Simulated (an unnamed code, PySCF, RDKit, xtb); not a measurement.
**Isomers of C3H8AlFO, a sample narrowed down**

Which of a sample of isomers of C3H8AlFO is the most stable in the gas at 298.15 K, and what are its properties? The sample is small against all isomers, and the most stable one of this formula need not be in it.

Plan: many cheap relaxations first (GFN2-xTB), then density-functional screening, relaxation at B3LYP/def2-SVP, vibrations (at GFN2-xTB) and a final energy. The numbers are computed, not measured.

## 1. Possible bonding patterns

Isomers were taken from a list of plausible structures; this is a sample, not all of them. That gives 4 candidates.

| label | SMILES | spin |
| --- | --- | --- |
| c193 | CO[CH2][Al]([CH3])[F] | singlet |
| c399 | CO[CH2][AlH][CH2]F | singlet |
| c754 | C[O][Al]([CH3])[CH2]F | singlet |
| c984 | CO[C@@H](F)[AlH][CH3] | singlet |

Candidates are built by distance geometry, with a force field where one applies, in up to four conformers (letters a to d).

**Question.** With final energies at CCSD(T)/def2-SVP + MP2/def2-TZVPP - MP2/def2-SVP, which structure will this search put lowest in free energy, and by what margin?

| quantity | value |
| --- | --- |
| lowest structure found | CO[CH2][Al]([CH3])[F], singlet |
| next finalist | C[O][Al]([CH3])[CH2]F, singlet, 15.8 kcal/mol higher in G |
| share at equilibrium, among the finalists | 100.0 % |
| dipole moment (PBE0/def2-SVPD) | 1.40 D |
| HOMO energy (PBE0/def2-SVPD) | -6.92 eV |
| LUMO energy (PBE0/def2-SVPD) | -0.63 eV |
| HOMO–LUMO gap (PBE0/def2-SVPD) | 6.28 eV |
| lowest excitation (TD-PBE0/def2-SVPD) | 4.95 eV (f = 0.009) |
| strongest of the states computed, same level | 5.58 eV (f = 0.100) |
| lowest triplet excitation, same level, Tamm-Dancoff | 4.58 eV |
| vertical ionisation energy | 8.93 eV |
| vertical electron affinity | -0.65 eV (unbound: the value depends on the basis) |
| vertical triplet less singlet | +4.68 eV |

`CO[CH2][Al]([CH3])[F]` comes out lowest. The margin of 15.8 kcal/mol over the next finalist is beyond the usual error of the last level; it says nothing of structures that weren't ranked. GFN2-xTB, HF/STO-3G, r2SCAN-D4/def2-SVP, B3LYP/def2-SVP, HF/def2-SVP and MP2/def2-SVP already put its bonding pattern lowest among the structures in one piece. One minimum inside the window was never screened. The search is not exhaustive (a finite list of starts, one conformer a finalist), so a lower isomer can't be ruled out. Only 4 drawn patterns were tried, so whole families of isomers are missing, and the result ranks this sample alone.
